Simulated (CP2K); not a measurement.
# SiAsH5 (AsH2(SiH3)) at PM3

What is the vertical electron affinity of SiAsH5 (AsH2(SiH3)) at PM3? 

The calculation is run with CP2K 2026.2.

1 further run of the same task is left out (set aside as unsound or not needed).

## (1) The structure to begin with

SiAsH5 has 7 atoms, charge 0, and is taken as a singlet. As SMILES, `[H][As]([H])[SiH3]`. The shape comes from GFN2-xTB, which is rough for such elements, and wasn't checked as a minimum.

Bond lengths: As1–Si4 2.324 Å, As1–H2 1.502 Å, As1–H3 1.501 Å, Si4–H5 1.468 Å, Si4–H6 1.469 Å, Si4–H7 1.469 Å. Angles: As1–Si4–H5 114.9°, As1–Si4–H6 109.7°, As1–Si4–H7 109.9°, H2–As1–Si4 92.5°, H3–As1–Si4 92.8°, H5–Si4–H6 107.2°, H5–Si4–H7 107.2°, H6–Si4–H7 107.6°, H2–As1–H3 89.5°.

## (2) Energy and forces at PM3

File molecule.pdb:

```
HETATM    1 As   MOL A   1       0.562   1.025   1.042  1.00  0.00          AS
HETATM    2 H    MOL A   1       1.802   1.000   0.195  1.00  0.00           H
HETATM    3 H    MOL A   1      -0.019   2.072   0.137  1.00  0.00           H
HETATM    4 Si   MOL A   1      -0.413  -0.712  -0.155  1.00  0.00          SI
HETATM    5 H    MOL A   1      -0.456  -0.513  -1.609  1.00  0.00           H
HETATM    6 H    MOL A   1      -1.796  -0.911   0.298  1.00  0.00           H
HETATM    7 H    MOL A   1       0.319  -1.961   0.092  1.00  0.00           H
END
```

File molecule.inp:

```
&GLOBAL
   PROJECT_NAME molecule
   RUN_TYPE ENERGY_FORCE
   PRINT_LEVEL MEDIUM
&END

&FORCE_EVAL
   METHOD QS
   &DFT
      # Quickstep
      &QS
         METHOD PM3
         EPS_DEFAULT 1.0E-10
         &SE
            &COULOMB
               CUTOFF [angstrom] 50
               RC_RANGE [angstrom] 0
            &END
            &EXCHANGE
               CUTOFF [angstrom] 50
               RC_RANGE [angstrom] 0
            &END
         &END
      &END
      # no periodic images
      &POISSON
         PERIODIC NONE
         POISSON_SOLVER ANALYTIC
      &END
      &SCF
         SCF_GUESS ATOMIC
         EPS_SCF 1.0E-07
         MAX_SCF 100
         ADDED_MOS 2
         &DIAGONALIZATION
            ALGORITHM STANDARD
         &END
         &MIXING
            METHOD DIRECT_P_MIXING
            ALPHA 0.4
         &END
      &END
      &PRINT
         &MOMENTS
            PERIODIC F
            REFERENCE COM
            MAX_MOMENT 1
         &END
         &MO ON
            ENERGIES T
            OCCUPATION_NUMBERS T
            NDIGITS 6
            &EACH
               QS_SCF 0
            &END
            ADD_LAST NUMERIC
         &END
         &HIRSHFELD OFF
         &END
      &END
   &END
   # atoms, cell and kinds
   &SUBSYS
      &CELL
         ABC 15.6 16 14.7
         PERIODIC NONE
      &END
      &TOPOLOGY
         COORD_FILE_NAME molecule.pdb
         COORD_FILE_FORMAT PDB
         CONN_FILE_FORMAT OFF
         &CENTER_COORDINATES
         &END
      &END
   &END
   &PRINT
      &FORCES ON
      &END
   &END
&END
```

Run with:

```console
$ OMP_NUM_THREADS=1 cp2k.psmp molecule.inp > molecule.out
```

Standard output:

```text
CP2K| version string:                                       CP2K version 2026.2
[...]
 GLOBAL| Method name                                                        CP2K
[...]
 GLOBAL| Run type                                                   ENERGY_FORCE
[...]
                             - Atoms:                                          7
[...]
                             - Spherical basis functions:                     13
[...]
 Number of electrons:                                                         14
[...]
     1 P_Mix/Diag. 0.40E+00    0.0     0.86428654        -7.4718634905 -7.47E+00
[...]
    18 DIIS/Diag.  0.59E-07    0.0     0.00000006       -10.0779841325 -8.53E-14
  *** SCF run converged in    18 steps ***
  Core-core repulsion energy [eV]:                            386.35573889836030
  Core Hamiltonian energy [eV]:                              -373.26401847170325
  Two-electron integral energy [eV]:                         -574.65523031098496
  Electronic energy [eV]:                                    -660.59163362719573
  Total energy [eV]:                                         -274.23589472883538
  Atomic reference energy [eV]:                               274.91967427457661
  Heat of formation [kcal/mol]:                                15.76833217036117
[...]
 SE_DIPOLE| Moment [Debye]         -0.00022288       0.02547028       0.65013396
 SE_DIPOLE| Derivative [a.u.]       0.00000000       0.00000000       0.00000000
 ENERGY| Total FORCE_EVAL ( QS ) energy [hartree]            -10.077984132466739
 FORCES| Atomic forces [hartree/bohr]
 FORCES|   Atom     x               y               z               |f|
 FORCES|      1  2.23122903E-03  3.95350440E-03  9.31574550E-03   1.03629964E-02
 FORCES|      2  8.79199922E-03 -7.42438956E-04 -1.86734992E-03   9.01872838E-03
 FORCES|      3 -5.05507645E-03  7.44568374E-03 -2.34956663E-03   9.30120785E-03
 FORCES|      4 -4.29154676E-03 -7.65940601E-03 -3.36276658E-03   9.40170587E-03
 FORCES|      5  3.04499902E-04  1.52771216E-03 -5.22828741E-03   5.45542060E-03
 FORCES|      6 -4.88388267E-03 -2.34233300E-04  2.11267071E-03   5.32640148E-03
 FORCES|      7  2.90277773E-03 -4.29082203E-03  1.37955433E-03   5.36101132E-03
 FORCES| Sum    -8.32667268E-17  2.01227923E-16 -2.68882139E-16
 FORCES| Total atomic force                                       3.46011025E-16
[...]
```

Wall time 0.82 s (1 thread of Intel Xeon 6975P-C (Granite Rapids), shared host); peak memory 0.19 GiB.

## (3) The doublet anion

molecule.pdb is that of step 2.

File mol.inp:

```
&FORCE_EVAL
 METHOD QS
 &DFT
  CHARGE -1
  MULTIPLICITY 2
  UNRESTRICTED_KOHN_SHAM T
  &QS
   METHOD PM3
   EPS_DEFAULT 1.0E-10
   &SE
    &COULOMB
     CUTOFF [angstrom] 50
     RC_RANGE [angstrom] 0
    &END COULOMB
    &EXCHANGE
     CUTOFF [angstrom] 50
     RC_RANGE [angstrom] 0
    &END EXCHANGE
   &END SE
  &END QS
  ! cluster boundary conditions
  &POISSON
   PERIODIC NONE
   POISSON_SOLVER ANALYTIC
  &END POISSON
  &SCF
   SCF_GUESS ATOMIC
   EPS_SCF 1.0E-07
   MAX_SCF 80
   ADDED_MOS 8
   &DIAGONALIZATION
    ALGORITHM STANDARD
   &END DIAGONALIZATION
   &MIXING
    METHOD DIRECT_P_MIXING
    ALPHA 0.4
   &END MIXING
  &END SCF
  &PRINT
   &MOMENTS
    PERIODIC F
    REFERENCE COM
    MAX_MOMENT 1
   &END MOMENTS
   &MO ON
    ENERGIES T
    OCCUPATION_NUMBERS T
    NDIGITS 6
    &EACH
     QS_SCF 0
    &END EACH
    ADD_LAST NUMERIC
   &END MO
   &HIRSHFELD OFF
   &END HIRSHFELD
  &END PRINT
 &END DFT
 ! atoms, cell and kinds
 &SUBSYS
  &CELL
   ABC 15.6 16 14.7
   PERIODIC NONE
  &END CELL
  &TOPOLOGY
   COORD_FILE_NAME molecule.pdb
   COORD_FILE_FORMAT PDB
   CONN_FILE_FORMAT OFF
   &CENTER_COORDINATES
   &END CENTER_COORDINATES
  &END TOPOLOGY
 &END SUBSYS
 &PRINT
  &FORCES ON
  &END FORCES
 &END PRINT
&END FORCE_EVAL

&GLOBAL
 PROJECT mol
 RUN_TYPE ENERGY_FORCE
 PRINT_LEVEL MEDIUM
&END GLOBAL
```

Run with:

```console
$ OMP_NUM_THREADS=1 cp2k.psmp -i mol.inp -o mol.out
```

Standard output:

```text
CP2K| version string:                                       CP2K version 2026.2
[...]
 GLOBAL| Method name                                                        CP2K
[...]
 GLOBAL| Run type                                                   ENERGY_FORCE
[...]
 *** WARNING in qs_environment.F:2191 :: More ADDED_MOs requested for beta ***
 *** spin than available.                                                  ***
 *** WARNING in qs_environment.F:2210 :: More added MOs requested than     ***
 *** available. The full set of unoccupied MOs will be used. Use           ***
 *** 'ADDED_MOS -1' to always use all available MOs and to get rid of this ***
[...]
                             - Atoms:                                          7
[...]
                             - Spherical basis functions:                     13
[...]
 Number of electrons:                                                          8
[...]
     1 P_Mix/Diag. 0.40E+00    0.0     0.46096485        -7.6209442509 -7.62E+00
[...]
    39 DIIS/Diag.  0.10E-06    0.0     0.00000010       -10.1228652114 -1.65E-13
  *** SCF run converged in    39 steps ***
  Core-core repulsion energy [eV]:                            386.35573889836030
  Core Hamiltonian energy [eV]:                              -397.64781857904484
  Two-electron integral energy [eV]:                         -528.33018263236909
  Electronic energy [eV]:                                    -661.81290989522938
  Total energy [eV]:                                         -275.45717099686902
  Atomic reference energy [eV]:                               274.91967427457661
  Heat of formation [kcal/mol]:                               -12.39496985596533
[...]
 SE_DIPOLE| Moment [Debye]         -0.58664210      -1.03331334      -0.81721125
 SE_DIPOLE| Derivative [a.u.]       0.00000000       0.00000000       0.00000000
 ENERGY| Total FORCE_EVAL ( QS ) energy [hartree]            -10.122865211447326
 FORCES| Atomic forces [hartree/bohr]
 FORCES|   Atom     x               y               z               |f|
 FORCES|      1  3.03006641E-03  5.91128810E-03  2.05266811E-02   2.15747367E-02
 FORCES|      2  1.42075632E-02  1.63615855E-04 -5.20433700E-03   1.51316471E-02
 FORCES|      3 -6.71848018E-03  1.25369707E-02 -5.89914299E-03   1.53984901E-02
 FORCES|      4  9.20602750E-04  1.98975235E-03  2.80409267E-03   3.55943247E-03
 FORCES|      5 -2.60668477E-03 -3.30597622E-03 -1.03570957E-02   1.11800588E-02
 FORCES|      6 -9.78299594E-03 -5.94644275E-03 -4.69432393E-04   1.14580783E-02
 FORCES|      7  9.49928541E-04 -1.13492080E-02 -1.40076566E-03   1.14747127E-02
 FORCES| Sum    -4.16333634E-17  2.42861287E-16 -1.37043155E-16
 FORCES| Total atomic force                                       2.81949938E-16
[...]
```

Run time: 0.9 s. Hardware: 1 thread of Intel Xeon 6975P-C (Granite Rapids), shared host; peak memory 0.19 GiB.

## (4) Outcome

At PM3:

```
                                                 quantity           value
                             singlet SiAsH5: total energy    -10.07798 Eh
                            singlet SiAsH5: dipole moment          0.65 D
                              singlet SiAsH5: HOMO energy        -9.54 eV
                              singlet SiAsH5: LUMO energy        -1.12 eV
                            singlet SiAsH5: HOMO–LUMO gap         8.42 eV
singlet SiAsH5: heat of formation at this unrelaxed shape   15.8 kcal/mol
                 singlet SiAsH5: largest force on an atom      0.533 eV/Å
                              doublet anion: total energy    -10.12287 Eh
        doublet anion: HOMO energy (highest over α and β)        -1.31 eV
         doublet anion: LUMO energy (lowest over α and β)         5.01 eV
 doublet anion: heat of formation at this unrelaxed shape  -12.4 kcal/mol
                  doublet anion: largest force on an atom      1.109 eV/Å
        vertical electron affinity (to the doublet anion)        1.221 eV
```

What this shows: At fixed nuclei the extra electron is bound by 1.22 eV (118 kJ/mol). The largest force (singlet SiAsH5) is 0.53 eV/Å: the shape isn't a stationary point for this species at this level. A minimal valence basis can't be trusted even for the sign of an electron affinity.
